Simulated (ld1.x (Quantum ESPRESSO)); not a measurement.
**Ac, TM: a sweep of the radius of the f waves**

One potential is built and tested. Then the radius of the f waves is changed, to learn what it costs or gains.

Method: ld1.x (Quantum ESPRESSO) 7.5, LDA (PZ), fully relativistic.

5 further runs of the same task are left out: 5 set aside as unsound or not needed.

### 1 Starting point

Typed settings, in words:

```
element                 : actinium (Ac, Z = 89)
type                    : norm-conserving Troullier–Martins (Kleinman–Bylander form)
frozen core             : [Rn]
valence charge          : 3
reference configuration : 6d2 7s1 7p0
partial waves           : 7s (bound): rc 2.85 bohr; 7p (bound, empty): rc 4.05 bohr; 6d (bound): rc 3.85 bohr; 5f channel at -0.15 Ry: rc 3.55 bohr
local potential         : all-electron potential smoothed inside 3.25 bohr (lloc = -1)
core correction         : Bessel-smoothed model core, default radius (core density twice the valence density)
```

An earlier all-electron run gives the scale for the radii.

All-electron outer shells of the reference configuration (LDA (PZ), scalar-relativistic, ld1.x):

```tsv
shell	level (eV)	outermost node (bohr)	outermost maximum (bohr)
6s	-40.03	0.83	1.45
6p	-19.53	0.95	1.75
7s	-3.82	1.90	3.76
6d	-1.98	1.17	2.72
7p	-1.15	2.41	5.40
```

### 2 The first potential

File Ac.in:

```
 &input
   title='Ac', zed=89., rel=2, dft='PZ', iswitch=3,
   config='[Rn] 5f-2 6d2 7s1 7p0', rel_dist='average',
   nld=7, rlderiv=4.40, eminld=-2.0, emaxld=5.0, deld=0.02
 /
 &inputp
   pseudotype=2, tm=.true., lloc=-1, rcloc=3.25,
   nlcc=.true., new_core_ps=.true.,
   file_pseudopw='Ac.UPF', file_wfcaegen='ae.wfc', file_wfcncgen='nc.wfc', file_beta='beta', file_chi='chi'
 /
4
7S  1  0   1.00   0.00  2.85  2.85  0.0
7P  2  1   0.00   0.00  4.05  4.05  0.0
6D  3  2   2.00   0.00  3.85  3.85  0.0
5F  4  3  -2.00  -0.15  3.55  3.55  0.0
 &test
   configts(1)='6d2 7s1 7p0'
 /
```

Command:

```
$ ld1.x < Ac.in > Ac.out
```

The output, Ac.out (without the banner and most projector matrices):

```text
     Program LD1 v.7.5
 classical turning point too close to mesh           7           0          -1
 classical turning point too close to mesh           7           1           1
 classical turning point too close to mesh           7           1          -2
     --------------------------- All-electron run ----------------------------

     Ac
     dirac relativistic calculation

     atomic number is 89.00
     dft =PZ   lsd =0 sic =0 latt =0  beta=0.20 tr2=1.0E-14
     Exchange-correlation= PZ
                           (   1   1   0   0   0   0   0)
     mesh =1289 r(mesh) = 100.62127 a.u. xmin = -7.00 dx = 0.01250
     1 Ry =  13.60569312 eV, c = 137.03599908

     n l j   nl                  e(Ry)          e(Ha)          e(eV)
     Spin orbit split results
     1 0 0.5 1S 1( 2.00)     -7850.4053     -3925.2026   -106810.2054
     2 0 0.5 2S 1( 2.00)     -1447.7175      -723.8588    -19697.2003
     2 1 0.5 2P 1( 2.00)     -1394.5723      -697.2862    -18974.1231
     2 1 1.5 2P 1( 4.00)     -1155.8443      -577.9222    -15726.0630
     3 0 0.5 3S 1( 2.00)      -360.8498      -180.4249     -4909.6115
     3 1 0.5 3P 1( 2.00)      -336.7244      -168.3622     -4581.3689
     3 1 1.5 3P 1( 4.00)      -282.2202      -141.1101     -3839.8014
     4 0 0.5 4S 1( 2.00)       -89.5254       -44.7627     -1218.0551
     4 1 0.5 4P 1( 2.00)       -78.7849       -39.3925     -1071.9236
     4 1 1.5 4P 1( 4.00)       -64.8034       -32.4017      -881.6948
     3 2 1.5 3D 1( 4.00)      -243.5155      -121.7578     -3313.1976
     3 2 2.5 3D 1( 6.00)      -232.2685      -116.1342     -3160.1734
     5 0 0.5 5S 1( 2.00)       -19.1708        -9.5854      -260.8317
     5 1 0.5 5P 1( 2.00)       -15.1212        -7.5606      -205.7337
     5 1 1.5 5P 1( 4.00)       -11.9631        -5.9816      -162.7665
     4 2 1.5 4D 1( 4.00)       -47.5501       -23.7750      -646.9516
     4 2 2.5 4D 1( 6.00)       -44.9590       -22.4795      -611.6985
     6 0 0.5 6S 1( 2.00)        -2.9242        -1.4621       -39.7861
     5 2 1.5 5D 1( 4.00)        -6.0723        -3.0362       -82.6179
     5 2 2.5 5D 1( 6.00)        -5.6163        -2.8081       -76.4131
     4 3 2.5 4F 1( 6.00)       -22.3251       -11.1626      -303.7485
     4 3 3.5 4F 1( 8.00)       -21.6724       -10.8362      -294.8684
     6 1 0.5 6P 1( 2.00)        -1.8025        -0.9013       -24.5245
     6 1 1.5 6P 1( 4.00)        -1.3073        -0.6537       -17.7872
     6 2 1.5 6D 1( 0.80)        -0.1614        -0.0807        -2.1958
     6 2 2.5 6D 1( 1.20)        -0.1357        -0.0679        -1.8464
     7 0 0.5 7S 1( 1.00)        -0.2807        -0.1403        -3.8185
     7 1 0.5 7P 1( 0.00)        -0.1108        -0.0554        -1.5082
     7 1 1.5 7P 1( 0.00)        -0.0764        -0.0382        -1.0393
     Averaged results
     1 0     1S 1( 2.00)     -7850.4053     -3925.2026   -106810.2054
     2 0     2S 1( 2.00)     -1447.7175      -723.8588    -19697.2003
     2 1     2P 1( 6.00)     -1235.4203      -617.7102    -16808.7497
     3 0     3S 1( 2.00)      -360.8498      -180.4249     -4909.6115
     3 1     3P 1( 6.00)      -300.3883      -150.1941     -4086.9906
     4 0     4S 1( 2.00)       -89.5254       -44.7627     -1218.0551
     4 1     4P 1( 6.00)       -69.4639       -34.7319      -945.1044
     3 2     3D 1(10.00)      -236.7673      -118.3836     -3221.3831
     5 0     5S 1( 2.00)       -19.1708        -9.5854      -260.8317
     5 1     5P 1( 6.00)       -13.0158        -6.5079      -177.0889
     4 2     4D 1(10.00)       -45.9954       -22.9977      -625.7997
     6 0     6S 1( 2.00)        -2.9242        -1.4621       -39.7861
     5 2     5D 1(10.00)        -5.7987        -2.8993       -78.8950
     4 3     4F 1(14.00)       -21.9521       -10.9761      -298.6742
     6 1     6P 1( 6.00)        -1.4724        -0.7362       -20.0330
     6 2     6D 1( 2.00)        -0.1460        -0.0730        -1.9862
     7 0     7S 1( 1.00)        -0.2807        -0.1403        -3.8185
     7 1     7P 1( 0.00)        -0.0879        -0.0439        -1.1956

     final scf error:  1.6E-15 reached in  33 iterations

     Etot =  -51545.701264 Ry,  -25772.850632 Ha, -701314.993208 eV

     Ekin =   62154.042719 Ry,   31077.021359 Ha,  845648.831583 eV
     Encl = -132204.464180 Ry,  -66102.232090 Ha,-1798733.369124 eV
     Eh   =   19379.353831 Ry,    9689.676915 Ha,  263669.541140 eV
     Exc  =    -874.633633 Ry,    -437.316817 Ha,  -11899.996808 eV

     normalization and overlap integrals

     s(1S/1S) =  1.000000  <r> =   0.0143  <r2> =    0.0003  r(max) =   0.0086
     s(2S/2S) =  1.000000  <r> =   0.0594  <r2> =    0.0043  r(max) =   0.0510
     s(2P/2P) =  1.000000  <r> =   0.0483  <r2> =    0.0030  r(max) =   0.0373
     s(2P/2P) =  1.000000  <r> =   0.0582  <r2> =    0.0041  r(max) =   0.0456
     s(3S/3S) =  1.000000  <r> =   0.1547  <r2> =    0.0275  r(max) =   0.1439
     s(3P/3P) =  1.000000  <r> =   0.1456  <r2> =    0.0248  r(max) =   0.1335
     s(3P/3P) =  1.000000  <r> =   0.1633  <r2> =    0.0310  r(max) =   0.1513
     s(4S/4S) =  1.000000  <r> =   0.3377  <r2> =    0.1289  r(max) =   0.3203
     s(4P/4P) =  1.000000  <r> =   0.3366  <r2> =    0.1291  r(max) =   0.3163
     s(4P/4P) =  1.000000  <r> =   0.3727  <r2> =    0.1578  r(max) =   0.3495
     s(3D/3D) =  1.000000  <r> =   0.1411  <r2> =    0.0234  r(max) =   0.1164
     s(3D/3D) =  1.000000  <r> =   0.1464  <r2> =    0.0250  r(max) =   0.1208
     s(5S/5S) =  1.000000  <r> =   0.7143  <r2> =    0.5708  r(max) =   0.6780
     s(5P/5P) =  1.000000  <r> =   0.7474  <r2> =    0.6276  r(max) =   0.6951
     s(5P/5P) =  1.000000  <r> =   0.8282  <r2> =    0.7704  r(max) =   0.7683
     s(4D/4D) =  1.000000  <r> =   0.3712  <r2> =    0.1589  r(max) =   0.3409
     s(4D/4D) =  1.000000  <r> =   0.3822  <r2> =    0.1682  r(max) =   0.3495
     s(6S/6S) =  1.000000  <r> =   1.6024  <r2> =    2.8707  r(max) =   1.4533
     s(5D/5D) =  1.000000  <r> =   0.9452  <r2> =    1.0164  r(max) =   0.8491
     s(5D/5D) =  1.000000  <r> =   0.9750  <r2> =    1.0818  r(max) =   0.8705
     s(4F/4F) =  1.000000  <r> =   0.3762  <r2> =    0.1666  r(max) =   0.3009
     s(4F/4F) =  1.000000  <r> =   0.3817  <r2> =    0.1715  r(max) =   0.3046
     s(6P/6P) =  1.000000  <r> =   1.8118  <r2> =    3.6966  r(max) =   1.6062
     s(6P/6P) =  1.000000  <r> =   2.0601  <r2> =    4.7904  r(max) =   1.8200
     s(6D/6D) =  1.000000  <r> =   3.5676  <r2> =   15.2786  r(max) =   2.6482
     s(6D/6D) =  1.000000  <r> =   3.8005  <r2> =   17.3974  r(max) =   2.7839
     s(7S/7S) =  1.000000  <r> =   4.4006  <r2> =   21.8899  r(max) =   3.7579
     s(7P/7P) =  1.000000  <r> =   5.8298  <r2> =   38.8407  r(max) =   4.8859
     s(7P/7P) =  1.000000  <r> =   6.7138  <r2> =   51.5221  r(max) =   5.6061

     ------------------------ End of All-electron run ------------------------

     --------------------- Generating NC pseudopotential ---------------------

      Generating local potential from pseudized AE potential:
      Matching radius rcloc =   3.2500

      Local pseudo, rcloc= 3.275 Estimated cut-off energy=     2.31 Ry

      Computing core charge for nlcc:

       r > 2.78 : true rho core
      Core charge pseudized with two Bessel functions
      Integrated core pseudo-charge :  10.66

     Fully relativistic calculation: |psi|^2

     Wfc 7S LC norm =  0.99996902 SC norm =  0.00002992 missing  0.00000106

     Wfc 7P LC norm =  0.99998347 SC norm =  0.00001643 missing  0.00000011

     Wfc 7P LC norm =  0.99998754 SC norm =  0.00001087 missing  0.00000159

     Wfc 6D LC norm =  0.99995090 SC norm =  0.00004908 missing  0.00000001

     Wfc 6D LC norm =  0.99995696 SC norm =  0.00004131 missing  0.00000173

      Wfc   7S  rcut= 2.819  Using Troullier-Martins method

      Wfc   7P  rcut= 4.000  Using Troullier-Martins method

      Wfc   7P  rcut= 4.000  Using Troullier-Martins method

      Wfc   6D  rcut= 3.805  Using Troullier-Martins method

      Wfc   6D  rcut= 3.805  Using Troullier-Martins method

      Wfc   5F  rcut= 3.530  Using Troullier-Martins method

      Wfc   5F  rcut= 3.530  Using Troullier-Martins method

     ------------------- End of pseudopotential generation -------------------

 classical turning point too close to mesh           7           0          -1
 classical turning point too close to mesh           7           1           1
 classical turning point too close to mesh           7           1          -2
     [... the all-electron block is printed once more ...]


     Computing logarithmic derivative in   4.39353
     Computing logarithmic derivative in   4.39353
     Computing the partial wave expansion
     R is outside the sphere for l=    0 j= 0.50
     R is outside the sphere for l=    1 j= 0.50
     R is outside the sphere for l=    1 j= 1.50
     R is outside the sphere for l=    2 j= 1.50
     R is outside the sphere for l=    2 j= 2.50
     R is outside the sphere for l=    3 j= 2.50
     R is outside the sphere for l=    3 j= 3.50

     ---------------------- Testing the pseudopotential ----------------------

     Ac
     dirac relativistic calculation

     atomic number is 89.00   valence charge is  3.00
     dft =PZ   lsd =0 sic =0 latt =0  beta=0.20 tr2=1.0E-14
     mesh =1289 r(mesh) = 100.62127 xmin = -7.00 dx = 0.01250

     n l  j  nl             e AE (Ry)       e PS (Ry)    De AE-PS (Ry)
     3 2 1.5 6D   1( 0.80)       -0.16139       -0.16139       -0.00000
     3 2 2.5 6D   1( 1.20)       -0.13571       -0.13571        0.00000
     1 0 0.5 7S   1( 1.00)       -0.28065       -0.28065       -0.00000
     2 1 0.5 7P   1( 0.00)       -0.11085       -0.11085       -0.00000
     2 1 1.5 7P   1( 0.00)       -0.07639       -0.07639       -0.00000

     eps = 5.7E-15  iter =  4

     Etot =  -51545.701264 Ry,  -25772.850632 Ha, -701314.993208 eV
     Etotps =   -12.305821 Ry,      -6.152910 Ha,    -167.429221 eV

     Ekin =       2.102528 Ry,       1.051264 Ha,      28.606350 eV
     Encl =      -5.452974 Ry,      -2.726487 Ha,     -74.191486 eV
     Ehrt =       2.067428 Ry,       1.033714 Ha,      28.128797 eV
     Ecxc =     -11.242214 Ry,      -5.621107 Ha,    -152.958108 eV
     (Ecc =      -9.805726 Ry,      -4.902863 Ha,    -133.413704 eV)
     Epseu=       0.219410 Ry,       0.109705 Ha,       2.985226 eV

     ---------------------- End of pseudopotential test ----------------------
```

Wall time 3.1 s (1 thread, shared host). This counts the later configuration tests of the new file too.

[end of part 1 of 3]
